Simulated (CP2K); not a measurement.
# GaH2SF (SMILES [F][GaH][SH]), step by step

Aim: a geometry optimisation (GFN1-xTB), then the harmonic vibrations of GaH2SF. 

The results are computed with CP2K 2026.2.

6 further runs of the same task are left out: 4 that didn't finish, 2 set aside as unsound or not needed.

### Step 1. Starting point

GaH2SF: 5 atoms, total charge 0, spin state singlet. As SMILES, `[F][GaH][SH]`. All atoms were displaced at random from a relaxed shape. The run starts from this shape.

Bond lengths: F1–Ga2 1.767 Å, Ga2–S3 2.211 Å, Ga2–H4 1.562 Å, S3–H5 1.286 Å. Angles: F1–Ga2–S3 112.7°, F1–Ga2–H4 109.7°, S3–Ga2–H4 137.4°, Ga2–S3–H5 88.5°.

### Step 2. A structure relaxation at GFN1-xTB (run 1)

Contents of molecule.xyz:

```xyz
5

F     -1.352589     0.159717     1.062243
Ga    -0.334697    -0.461481    -0.241873
S      1.559028     0.659680    -0.453527
H     -0.989952    -1.738038    -0.858467
H      1.147238     1.463619     0.461690
```

Contents of gas.inp:

```
&GLOBAL
  PROJECT gas
  RUN_TYPE GEO_OPT
  PRINT_LEVEL LOW
&END

&FORCE_EVAL
  METHOD QS
  &DFT
    &QS
      METHOD XTB
      EPS_DEFAULT 1.0E-10
      &XTB
        GFN_TYPE TBLITE
        &TBLITE
          METHOD GFN1
        &END
        CHECK_ATOMIC_CHARGES F
      &END
    &END
    &POISSON
      PERIODIC NONE
      POISSON_SOLVER ANALYTIC
    &END
    &SCF
      SCF_GUESS ATOMIC
      EPS_SCF 1.0E-07
      MAX_SCF 150
      ADDED_MOS 8
      &DIAGONALIZATION
        ALGORITHM STANDARD
      &END
      &MIXING
        METHOD DIRECT_P_MIXING
        ALPHA 0.4
      &END
      &SMEAR ON
        METHOD FERMI_DIRAC
        ELECTRONIC_TEMPERATURE [K] 300
      &END
    &END
    &PRINT
      &MOMENTS
        PERIODIC F
        REFERENCE COM
        MAX_MOMENT 1
      &END
      &MULLIKEN OFF
      &END
      &HIRSHFELD OFF
      &END
    &END
  &END
  &SUBSYS
    &CELL
      ABC 12.9 13.2 11.9
      PERIODIC NONE
    &END
    &TOPOLOGY
      COORD_FILE_NAME molecule.xyz
      COORD_FILE_FORMAT XYZ
      &CENTER_COORDINATES
      &END
    &END
  &END
&END

&MOTION
  &GEO_OPT
    OPTIMIZER LBFGS
    MAX_ITER 100
    MAX_FORCE 1.0E-04
    RMS_FORCE 6.7E-05
  &END
  &PRINT
    &TRAJECTORY
      &EACH
        GEO_OPT 1
      &END
    &END
    &FORCES ON
      &EACH
        GEO_OPT 1
      &END
    &END
    &RESTART OFF
    &END
    &RESTART_HISTORY OFF
    &END
  &END
&END
```

On the command line:

```bash
$ OMP_NUM_THREADS=1 cp2k.psmp gas.inp > gas.out
```

Log:

```text
CP2K| version string:                                       CP2K version 2026.2
 CP2K| Input file name                                                   gas.inp

 GLOBAL| Basis set file name                                           BASIS_SET
 GLOBAL| Potential file name                                           POTENTIAL
 GLOBAL| Coordinate file name                                       molecule.xyz
 GLOBAL| Method name                                                        CP2K
 GLOBAL| Project name                                                        gas
 GLOBAL| Run type                                                        GEO_OPT
 GLOBAL| FFT library                                                       FFTW3
 GLOBAL| Diagonalization library                                       ScaLAPACK
 GLOBAL| Global print level                                                  LOW
 GLOBAL| Total number of message passing processes                             1
 GLOBAL| Number of threads for this process                                    1
 GLOBAL| CPU model name           Intel(R) Xeon(R) Platinum 8259CL CPU @ 2.50GHz

 GENERATE|  Preliminary Number of Bonds generated:                             0
 GENERATE|  Achieved consistency in connectivity generation.

                  #####   #####        #     #   #     #       #
                 #     # #     #      #    ##### #     #   # #####  ####
                 #     # #           #       #   ###   #       #   #    #
                 #     #  #####     #        #   #  #  #   #   #   ######
                 #   # #       #   #         #   #   # #   #   #   #
                 #    #  #     #  #          #   #  #  # # #   #    #   #
                  #### #  #####  #           #   ###   ##  #   #     ###

                                   GFN1-xTB
                                 Version 0.0

 TOTAL NUMBERS AND MAXIMUM NUMBERS

  Total number of            - Atomic kinds:                                   4
                             - Atoms:                                          5
                             - Shell sets:                                    12
                             - Shells:                                        12
                             - Primitive Cartesian functions:                 66
                             - Cartesian basis functions:                     28
                             - Spherical basis functions:                     26

  Maximum angular momentum of the orbital basis functions:                     2

 SCF PARAMETERS         Density guess:                                    ATOMIC
                        --------------------------------------------------------
                        max_scf:                                             150
                        max_scf_history:                                       0
                        max_diis:                                              4
                        --------------------------------------------------------
                        eps_scf:                                        1.00E-07
                        eps_scf_history:                                0.00E+00
                        eps_diis:                                       1.00E-01
                        eps_eigval:                                     1.00E-05
                        --------------------------------------------------------
                        level_shift [a.u.]:                             0.000000
                        added MOs                                        17    0
                        --------------------------------------------------------
                        Mixing method:                           DIRECT_P_MIXING
                        --------------------------------------------------------
                        Smear method:                                FERMI_DIRAC
                        Electronic temperature [K]:                        300.0
                        Electronic temperature [a.u.]:                  9.50E-04
                        Accuracy threshold:                             1.00E-10
                        --------------------------------------------------------
                        No outer SCF

 *******************************************************************************
 ***                     STARTING GEOMETRY OPTIMIZATION                      ***
 ***                                 L-BFGS                                  ***
 *******************************************************************************

 L-BFGS| RUNNING THE L-BFGS-B CODE
 L-BFGS| Machine precision = 2.220D-16

 L-BFGS| N =           15    M =            5
 L-BFGS| This problem is unconstrained.

 L-BFGS| At X0         0 variables are exactly at the bounds

 --------------------------
 OPTIMIZATION STEP:      1
 --------------------------

 Extrapolation method: initial_guess

 Number of electrons:                                                         18
 Number of occupied orbitals:                                                  9
 Number of molecular orbitals:                                                26

 Number of orbital functions:                                                 26
 Number of independent orbital functions:                                     26

 SCF WAVEFUNCTION OPTIMIZATION

[... 29 lines left out ...]
  Total energy (extrapolated to T->0):                        -11.32673935467698
[... 40 lines left out ...]
  Self-consistent dispersion energy:                            0.00000000000000
[... 27 lines left out ...]
  Step     Update method      Time    Convergence         Total energy    Change
[... 26 lines left out ...]
 TB_DIPOLE| Dipole type                                             non-periodic
[... 27 lines left out ...]
 OPT| Maximum gradient is converged                                           NO
[... 43 lines left out ...]
  Fermi energy:                                                -0.24019193780563
[... 27 lines left out ...]
 OPT| Convergence limit for RMS step size                           0.0015000000
[... 44 lines left out ...]
  Self-consistent dispersion energy:                            0.00000000000000
[... 21 lines left out ...]
 OPT| Total energy [hartree]                                      -11.3291029872
[... 50 lines left out ...]
  Core Hamiltonian energy:                                    -11.40035701518801
[... 13 lines left out ...]
 TB_DIPOLE| Moment [a.u.]           0.57986664      -0.10509940      -0.53442168
[... 29 lines left out ...]
 OPT| RMS gradient is converged                                               NO
[... 41 lines left out ...]
  Total energy (extrapolated to T->0):                        -11.32926797528707
[... 28 lines left out ...]
 OPT| Convergence limit for maximum gradient                        0.0001000000
[... 42 lines left out ...]
  Electronic entropic energy:                                  -0.00000000000000
[... 37 lines left out ...]
  Core Hamiltonian energy:                                    -11.39926398547379
[... 13 lines left out ...]
 TB_DIPOLE| Moment [a.u.]           0.56562321      -0.15399009      -0.52307038
[... 29 lines left out ...]
 OPT| RMS gradient is converged                                               NO
[... 41 lines left out ...]
  Total energy (extrapolated to T->0):                        -11.32933645349371
[... 28 lines left out ...]
 OPT| Convergence limit for maximum gradient                        0.0001000000
[... 42 lines left out ...]
  Electronic entropic energy:                                  -0.00000000000000
[... 25 lines left out ...]
 OPT| Maximum step size is converged                                         YES
[... 44 lines left out ...]
  Electrostatic energy:                                         0.03713614603782
[... 13 lines left out ...]
 TB_DIPOLE| Derivative [a.u.]       0.00000000       0.00000000       0.00000000
[... 57 lines left out ...]
  *** SCF run converged in     8 steps ***
[... 14 lines left out ...]
 TB_DIPOLE| Ref. Point [Bohr]      11.98056719      12.55237167      10.88508052
[... 29 lines left out ...]
 OPT| Convergence limit for RMS gradient                            0.0000670000
[... 41 lines left out ...]
  Total energy:                                               -11.32933851111916
[... 36 lines left out ...]
  Electrostatic energy:                                         0.03710167267230
[... 13 lines left out ...]
 TB_DIPOLE| Derivative [a.u.]       0.00000000       0.00000000       0.00000000
[... 55 lines left out ...]
  *** SCF run converged in     6 steps ***
[... 14 lines left out ...]
 TB_DIPOLE| Ref. Point [Bohr]      11.98068219      12.55305797      10.88425897
[... 29 lines left out ...]
 OPT| Convergence limit for RMS gradient                            0.0000670000
[... 41 lines left out ...]
  Total energy:                                               -11.32934213329271
[... 26 lines left out ...]
 OPT| RMS step size is converged                                             YES
[... 43 lines left out ...]
  Non-self consistent dispersion energy:                       -0.00108967876731
[... 37 lines left out ...]
  *** SCF run converged in     8 steps ***
[... 14 lines left out ...]
 TB_DIPOLE| Ref. Point [Bohr]      11.98096961      12.55427350      10.88084539
[... 29 lines left out ...]
 OPT| Convergence limit for RMS gradient                            0.0000670000
[... 41 lines left out ...]
  Total energy:                                               -11.32934307319116
[... 26 lines left out ...]
 OPT| RMS step size is converged                                              NO
[... 43 lines left out ...]
  Non-self consistent dispersion energy:                       -0.00108975435202
[... 1 line left out ...]
  Electronic entropic energy:                                  -0.00000000000000
  Fermi energy:                                                -0.23285147479478

  Total energy:                                               -11.32934321457705
  Total energy (extrapolated to T->0):                        -11.32934321457705

 TB_DIPOLE| Dipole type                                             non-periodic
 TB_DIPOLE| Ref. Point [Bohr]      11.98154811      12.55596228      10.87813395
 TB_DIPOLE| Moment [a.u.]           0.56502580      -0.15321445      -0.51979744
 TB_DIPOLE| Moment [Debye]          1.43615220      -0.38943224      -1.32119317
 TB_DIPOLE| Derivative [a.u.]       0.00000000       0.00000000       0.00000000

 ENERGY| Total FORCE_EVAL ( QS ) energy [hartree]            -11.329343214577047

 L-BFGS| At iterate   16    f= -1.13293D+01    |proj g|=  7.42846D-05

 OPT| **************************************************************************
 OPT| Step number                                                             16
 OPT| Optimization method                                                  LBFGS
 OPT| Total energy [hartree]                                      -11.3293432146
 OPT| Effective energy change [hartree]                            -0.0000001414
 OPT| Decrease in energy                                                     YES
 OPT| Used time [s]                                                        0.033
 OPT|
 OPT| Maximum step size                                             0.0024230475
 OPT| Convergence limit for maximum step size                       0.0030000000
 OPT| Maximum step size is converged                                         YES
 OPT|
 OPT| RMS step size                                                 0.0012408440
 OPT| Convergence limit for RMS step size                           0.0015000000
 OPT| RMS step size is converged                                             YES
 OPT|
 OPT| Maximum gradient                                              0.0000742846
 OPT| Convergence limit for maximum gradient                        0.0001000000
 OPT| Maximum gradient is converged                                          YES
 OPT|
 OPT| RMS gradient                                                  0.0000296498
 OPT| Convergence limit for RMS gradient                            0.0000670000
 OPT| RMS gradient is converged                                              YES
 OPT| **************************************************************************
 OPT| Estimated peak process memory after this step [MiB]                    193

 *******************************************************************************
 ***                    GEOMETRY OPTIMIZATION COMPLETED                      ***
 *******************************************************************************

 write_final_structure: Optimization converged, writing XYZ file gladly:
  gas-FINAL-1_16.xyz

 write_final_structure: Optimization converged, writing CIF file gladly:
  gas-FINAL-1_16.cif

 write_final_structure: Done!

                    Reevaluating energy at the minimum

 Extrapolation method: ASPC

 Number of electrons:                                                         18
 Number of occupied orbitals:                                                  9
 Number of molecular orbitals:                                                26

 Number of orbital functions:                                                 26
 Number of independent orbital functions:                                     26

 SCF WAVEFUNCTION OPTIMIZATION

  Step     Update method      Time    Convergence         Total energy    Change
  ------------------------------------------------------------------------------
     1 TBLite/Diag 0.40E+00    0.0     7.0861E-12       -11.3293432146 -1.13E+01

  *** SCF run converged in     1 steps ***

  Core Hamiltonian energy:                                    -11.39947577293825
  Repulsive potential energy:                                   0.03407483158943
  Electrostatic energy:                                         0.03714748112380
  Self-consistent dispersion energy:                            0.00000000000000
  Non-self consistent dispersion energy:                       -0.00108975435202
  Correction for halogen bonding:                               0.00000000000000
  Electronic entropic energy:                                  -0.00000000000000
  Fermi energy:                                                -0.23285147479528

  Total energy:                                               -11.32934321457704
  Total energy (extrapolated to T->0):                        -11.32934321457704

 TB_DIPOLE| Dipole type                                             non-periodic
 TB_DIPOLE| Ref. Point [Bohr]      11.98154811      12.55596228      10.87813395
 TB_DIPOLE| Moment [a.u.]           0.56502580      -0.15321445      -0.51979744
 TB_DIPOLE| Moment [Debye]          1.43615220      -0.38943224      -1.32119317
 TB_DIPOLE| Derivative [a.u.]       0.00000000       0.00000000       0.00000000

 ENERGY| Total FORCE_EVAL ( QS ) energy [hartree]            -11.329343214577044

 MEMORY| Estimated peak process memory [MiB]                                 193

 -------------------------------------------------------------------------------
 -                                                                             -
 -                                T I M I N G                                  -
 -                                                                             -
 -------------------------------------------------------------------------------
 SUBROUTINE                       CALLS  ASD         SELF TIME        TOTAL TIME
                                MAXIMUM       AVERAGE  MAXIMUM  AVERAGE  MAXIMUM
 CP2K                                 1  1.0    0.004    0.004    0.710    0.710
 cp_geo_opt                           1  2.0    0.000    0.000    0.695    0.695
 geoopt_lbfgs                         1  3.0    0.001    0.001    0.695    0.695
 cp_eval_at                          22  5.0    0.003    0.003    0.687    0.687
 cp_opt_gopt_step                    16  4.0    0.003    0.003    0.683    0.683
 qs_forces                           21  6.0    0.002    0.002    0.673    0.673
 qs_energies                         22  6.9    0.001    0.001    0.613    0.613
 scf_env_do_scf                      22  7.9    0.001    0.001    0.434    0.434
 scf_env_do_scf_inner_loop          178  9.0    0.020    0.020    0.432    0.432
 qs_scf_new_mos                     178 10.0    0.003    0.003    0.367    0.367
 cp_dbcsr_plus_fm_fm_t              221 11.8    0.003    0.003    0.223    0.223
 calculate_dm_sparse                200 11.0    0.002    0.002    0.205    0.205
 dbcsr_multiply_generic             316 13.0    0.013    0.013    0.204    0.204
 init_scf_run                        22  7.9    0.000    0.000    0.133    0.133
 scf_env_initial_rho_setup           22  8.9    0.000    0.000    0.124    0.124
 -------------------------------------------------------------------------------

 -------------------------------------------------------------------------------
```

Run time: 1.8 s. Hardware: 1 thread of Intel Xeon Platinum 8259CL at 2.50GHz (Skylake/Cascade Lake), shared host; peak memory 0.19 GiB.

Steps, from the record of the run:

| step | energy from the first frame kept (eV) | largest force (eV/Å) |
| --- | --- | --- |
| 1 | 0.0000 | 0.8472 |
| 2 | -0.0163 | 0.4563 |
| 3 | -0.0256 | 0.1343 |
| 4 | -0.0275 | 0.1278 |
| 5 | -0.0300 | 0.2368 |
| 6 | -0.0315 | 0.0759 |
| 7 | -0.0319 | 0.0151 |
| 8 | -0.0319 | 0.0176 |
| 9 | -0.0319 | 0.0148 |
| 10 | -0.0320 | 0.0180 |
| 11 | -0.0320 | 0.0084 |
| 12 | -0.0320 | 0.0072 |
| 13 | -0.0321 | 0.0059 |
| 14 | -0.0321 | 0.0143 |
| 15 | -0.0321 | 0.0040 |
| 16 | -0.0321 | 0.0043 |
| 17 | -0.0321 | 0.0043 |

After the run. Bond lengths: F1–Ga2 1.733 Å, Ga2–S3 2.174 Å, Ga2–H4 1.519 Å, S3–H5 1.323 Å. Angles: F1–Ga2–S3 109.2°, F1–Ga2–H4 114.4°, S3–Ga2–H4 136.4°, Ga2–S3–H5 92.5°.

(Part 1 of 2 ends here.)
